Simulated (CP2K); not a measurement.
**A workflow on AlNH4Se (SMILES [NH2][AlH][SeH])**

We compute a structure relaxation (GFN1-xTB), then molecular dynamics (GFN1-xTB) of AlNH4Se. 

Program for the calculation: CP2K 2026.2.

1 further run of the same task is left out (it didn't finish).

## Step 1: The system as given

The species is AlNH4Se (7 atoms), meant as a singlet with charge 0. SMILES: `[NH2][AlH][SeH]`. Geometry: a GFN2-xTB relaxation, a rough one for these elements and not checked as a minimum. This is one conformer, not always the lowest. The run starts from this shape.

Bond lengths: N1–Al2 1.771 Å, Al2–Se3 2.312 Å, N1–H4 1.014 Å, N1–H5 1.012 Å, Al2–H6 1.527 Å, Se3–H7 1.442 Å. Angles: N1–Al2–Se3 121.2°, N1–Al2–H6 120.2°, Se3–Al2–H6 118.5°, Al2–N1–H4 128.2°, Al2–N1–H5 124.0°, Al2–Se3–H7 88.9°, H4–N1–H5 107.6°.

## Step 2: A geometry optimisation at GFN1-xTB (run 1)

File molecule.xyz:

```xyz
7

N     -0.885390     0.546590    -0.665850
Al    -0.083170    -0.111930     0.769710
Se     1.795370    -1.447840     0.585670
H     -0.751420     0.282570    -1.635690
H     -1.640970     1.218520    -0.632760
H     -0.614570     0.211550     2.163980
H      2.180150    -0.699470    -0.585070
```

File calc.inp:

```
&GLOBAL
    PROJECT calc
    RUN_TYPE GEO_OPT
    PRINT_LEVEL LOW
&END

&FORCE_EVAL
    METHOD QS
    &DFT
        CHARGE 0
        MULTIPLICITY 1
        &QS
            METHOD XTB
            EPS_DEFAULT 1.0E-10
            &XTB
                GFN_TYPE TBLITE
                &TBLITE
                    METHOD GFN1
                &END
                CHECK_ATOMIC_CHARGES F
            &END
        &END
        &POISSON
            PERIODIC NONE
            POISSON_SOLVER ANALYTIC
        &END
        &SCF
            SCF_GUESS ATOMIC
            EPS_SCF 1.0E-07
            MAX_SCF 150
            ADDED_MOS 2
            &DIAGONALIZATION
                ALGORITHM STANDARD
            &END
            &MIXING
                METHOD DIRECT_P_MIXING
                ALPHA 0.4
            &END
            &SMEAR ON
                METHOD FERMI_DIRAC
                ELECTRONIC_TEMPERATURE [K] 300
            &END
        &END
        &PRINT
            &MOMENTS
                PERIODIC F
                REFERENCE COM
                MAX_MOMENT 1
            &END
            &MULLIKEN OFF
            &END
            &HIRSHFELD OFF
            &END
        &END
    &END
    &SUBSYS
        &CELL
            ABC [angstrom] 19.8 18.7 19.8
            PERIODIC NONE
        &END
        &TOPOLOGY
            COORD_FILE_NAME molecule.xyz
            COORD_FILE_FORMAT XYZ
            &CENTER_COORDINATES
            &END
        &END
    &END
&END

&MOTION
    &GEO_OPT
        OPTIMIZER BFGS
        MAX_ITER 100
        MAX_FORCE 4.5E-04
        RMS_FORCE 3.0E-04
    &END
    &PRINT
        &TRAJECTORY
            &EACH
                GEO_OPT 1
            &END
        &END
        &FORCES ON
            &EACH
                GEO_OPT 1
            &END
        &END
        &RESTART OFF
        &END
        &RESTART_HISTORY OFF
        &END
    &END
&END
```

On the command line:

```bash
$ OMP_NUM_THREADS=1 cp2k.psmp -i calc.inp > calc.out 2>&1
```

Standard output, cut to the lines that bear on the results:

```text
CP2K| version string:                                       CP2K version 2026.2
[...]
 GLOBAL| Method name                                                        CP2K
[...]
 GLOBAL| Run type                                                        GEO_OPT
[...]
                             - Atoms:                                          7
[...]
                             - Spherical basis functions:                     30
[...]
 Number of electrons:                                                         18
[...]
  *** SCF run converged in    13 steps ***
[...]
 ENERGY| Total FORCE_EVAL ( QS ) energy [hartree]            -10.046789026300511
[...]
 OPT| Step number                                                              0
[...]
 OPT| Total energy [hartree]                                      -10.0467890263
[...]
 OPT| Step number                                                             26
[...]
 OPT| Total energy [hartree]                                      -10.0500516411
[...]
 OPT| Step number                                                             27
[...]
 OPT| Total energy [hartree]                                      -10.0500517850
[...]
 ***                    GEOMETRY OPTIMIZATION COMPLETED                      ***
[...]
  *** SCF run converged in     1 steps ***
[...]
  Fermi energy:                                                -0.23002688852234
[...]
 TB_DIPOLE| Moment [Debye]          0.76689957      -0.35461927      -0.76886962
 TB_DIPOLE| Derivative [a.u.]       0.00000000       0.00000000       0.00000000
 ENERGY| Total FORCE_EVAL ( QS ) energy [hartree]            -10.050051784987813
[...]
```

It took 0.82 s on 1 thread of Arm Neoverse V1, shared host.

Step by step:

```csv
step,energy from the first frame kept (eV),largest force (eV/Å)
1,0.0000,0.3625
3,-0.0174,0.1232
5,-0.0243,0.1284
7,-0.0301,0.1373
9,-0.0360,0.2021
11,-0.0402,0.0711
13,-0.0428,0.1528
15,-0.0452,0.0934
17,-0.0463,0.0642
19,-0.0481,0.1087
21,-0.0486,0.0156
23,-0.0488,0.0256
25,-0.0489,0.0072
27,-0.0489,0.0042
28,-0.0489,0.0042
```

After the run. Bond lengths: N1–Al2 1.798 Å, Al2–Se3 2.249 Å, N1–H4 1.012 Å, N1–H5 1.011 Å, Al2–H6 1.538 Å, Se3–H7 1.450 Å. Angles: N1–Al2–Se3 117.6°, N1–Al2–H6 114.8°, Se3–Al2–H6 127.6°, Al2–N1–H4 127.6°, Al2–N1–H5 125.3°, Al2–Se3–H7 90.2°, H4–N1–H5 107.1°.

## Step 3: A short trajectory at GFN1-xTB (NVE dynamics) (run 2)

File molecule.xyz:

```xyz
7

N      8.825844    10.020993     9.014749
Al     9.600382     9.365755    10.498902
Se    11.546044     8.264366    10.259160
H      9.158337     9.949111     8.061520
H      7.953042    10.531267     8.987408
H      8.830086     9.637544    11.801756
H     11.499257     8.483516     8.826919
```

File calc.py:

```python
import numpy as np
from ase.io import read
from ase.calculators.cp2k import CP2K
from ase import units
from ase.md.verlet import VelocityVerlet
from ase.md.velocitydistribution import MaxwellBoltzmannDistribution, Stationary, ZeroRotation

atoms = read("molecule.xyz")
atoms.set_cell([19.6, 18.3, 19.7])
atoms.center()
template = """
&FORCE_EVAL
    METHOD Quickstep
    &DFT
        # Quickstep
        &QS
            METHOD XTB
            EPS_DEFAULT 1.0E-10
            &XTB
                GFN_TYPE TBLITE
                &TBLITE
                    METHOD GFN1
                &END TBLITE
                CHECK_ATOMIC_CHARGES F
            &END XTB
        &END QS
        &POISSON
            PERIODIC NONE
            POISSON_SOLVER ANALYTIC
        &END POISSON
        &SCF
            SCF_GUESS ATOMIC
            EPS_SCF 1.0E-07
            MAX_SCF 150
            ADDED_MOS 2
            &DIAGONALIZATION
                ALGORITHM STANDARD
            &END DIAGONALIZATION
            &MIXING
                METHOD DIRECT_P_MIXING
                ALPHA 0.4
            &END MIXING
            &SMEAR ON
                METHOD FERMI_DIRAC
                ELECTRONIC_TEMPERATURE [K] 300
            &END SMEAR
        &END SCF
        # extra output
        &PRINT
            &MOMENTS
                PERIODIC F
                REFERENCE COM
                MAX_MOMENT 1
            &END MOMENTS
            &MULLIKEN OFF
            &END MULLIKEN
            &HIRSHFELD OFF
            &END HIRSHFELD
        &END PRINT
    &END DFT
    &SUBSYS
    &END SUBSYS
&END FORCE_EVAL
"""
cp2k = CP2K(command="cp2k.psmp -s", label="job", inp=template, basis_set=None, basis_set_file=None, potential_file=None, pseudo_potential=None, xc=None, cutoff=None, max_scf=None, charge=None, uks=False,
            force_eval_method=None, print_level="LOW", poisson_solver=None, stress_tensor=False)
atoms.calc = cp2k
MaxwellBoltzmannDistribution(atoms, temperature_K=300, rng=np.random.default_rng(4797))
Stationary(atoms)
ZeroRotation(atoms)
dyn = VelocityVerlet(atoms, timestep=0.5 * units.fs, trajectory="md.traj")
def report():
    print(f"{dyn.nsteps:4d} {atoms.get_potential_energy():16.6f} {atoms.get_kinetic_energy():10.6f} {atoms.get_temperature():8.1f}")
dyn.attach(report)
print("step   Epot/eV   Ekin/eV   T/K")
dyn.run(30)
```

On the command line:

```bash
$ OMP_NUM_THREADS=1 python calc.py
```

Standard output:

```text
calc.py:68: DeprecationWarning: Use thermalize_momenta
  MaxwellBoltzmannDistribution(atoms, temperature_K=300, rng=np.random.default_rng(4797))
step   Epot/eV   Ekin/eV   T/K
   0      -273.475817   0.221707    245.0
   1      -273.472913   0.218836    241.9
   2      -273.464881   0.210912    233.1
   3      -273.453453   0.199633    220.6
   4      -273.440955   0.187265    207.0
   5      -273.429427   0.175803    194.3
   6      -273.419926   0.166294    183.8
   7      -273.412379   0.158698    175.4
   8      -273.406032   0.152303    168.3
   9      -273.400122   0.146379    161.8
  10      -273.394388   0.140670    155.5
  11      -273.389190   0.135523    149.8
  12      -273.385303   0.131689    145.5
  13      -273.383559   0.129980    143.7
  14      -273.384496   0.130916    144.7
  15      -273.388106   0.134485    148.6
  16      -273.393739   0.140040    154.8
  17      -273.400155   0.146353    161.7
  18      -273.405733   0.151828    167.8
  19      -273.408843   0.154862    171.2
  20      -273.408287   0.154284    170.5
  21      -273.403715   0.149756    165.5
  22      -273.395789   0.141925    156.9
  23      -273.385952   0.132194    146.1
  24      -273.375818   0.122131    135.0
  25      -273.366462   0.112784    124.6
  26      -273.358031   0.104311    115.3
  27      -273.349915   0.096144    106.3
  28      -273.341338   0.087547     96.8
  29      -273.331982   0.078221     86.4
  30      -273.322305   0.068619     75.8
```

job.out, cut to the lines that bear on the results:

```text
CP2K| version string:                                       CP2K version 2026.2
[...]
 GLOBAL| Method name                                                        CP2K
[...]
 GLOBAL| Run type                                                   ENERGY_FORCE
[...]
 *** WARNING in qs_kind_types.F:2330 :: Information provided in the input ***
 *** file regarding BASIS for KIND <N> will be ignored!                   ***
 *** WARNING in qs_kind_types.F:2330 :: Information provided in the input ***
 *** file regarding BASIS for KIND <Al> will be ignored!                  ***
 *** WARNING in qs_kind_types.F:2330 :: Information provided in the input ***
 *** file regarding BASIS for KIND <Se> will be ignored!                  ***
 *** WARNING in qs_kind_types.F:2330 :: Information provided in the input ***
 *** file regarding BASIS for KIND <H> will be ignored!                   ***
[...]
                             - Atoms:                                          7
[...]
                             - Spherical basis functions:                     30
[...]
 Number of electrons:                                                         18
[...]
  *** SCF run converged in    12 steps ***
[...]
 ENERGY| Total FORCE_EVAL ( QS ) energy [hartree]            -10.050051784985429
[...]
  *** SCF run converged in     9 steps ***
[...]
  Fermi energy:                                                -0.22058746407190
[...]
 TB_DIPOLE| Moment [Debye]          0.77599160      -0.30576341      -0.75420675
 TB_DIPOLE| Derivative [a.u.]       0.00000000       0.00000000       0.00000000
 ENERGY| Total FORCE_EVAL ( QS ) energy [hartree]            -10.047487221846488
[...]
```

It took 1.6 s on 1 thread of Arm Neoverse V1, shared host.

The path in brief:

```csv
step,potential energy change (eV),largest force (eV/Å),temperature (K)
0,0.0000,0.0042,245
2,0.0109,0.6522,233
4,0.0349,1.0559,207
6,0.0559,1.0276,184
8,0.0698,1.1468,168
10,0.0814,1.5234,155
12,0.0905,1.8475,146
14,0.0913,1.9276,145
16,0.0821,1.7094,155
18,0.0701,1.2172,168
20,0.0675,1.1529,171
22,0.0800,1.3416,157
24,0.1000,1.4982,135
26,0.1178,1.6196,115
28,0.1345,1.7026,97
30,0.1535,1.7439,76
```

## Step 4: What came out

| quantity | value |
| --- | --- |
| run 1, GFN1-xTB: total energy at the end | -10.05005 Eh |
| run 1, GFN1-xTB: dipole moment (from atomic charges alone) | 1.14 D |
| run 2, GFN1-xTB: potential energy of the last frame | -10.04441 Eh |

The dipole (run 1, GFN1-xTB) comes from point charges on the atoms alone, without atomic dipoles, so it is partial. The optimisation (run 1, GFN1-xTB) took 27 steps and changed the energy by -0.089 eV. 
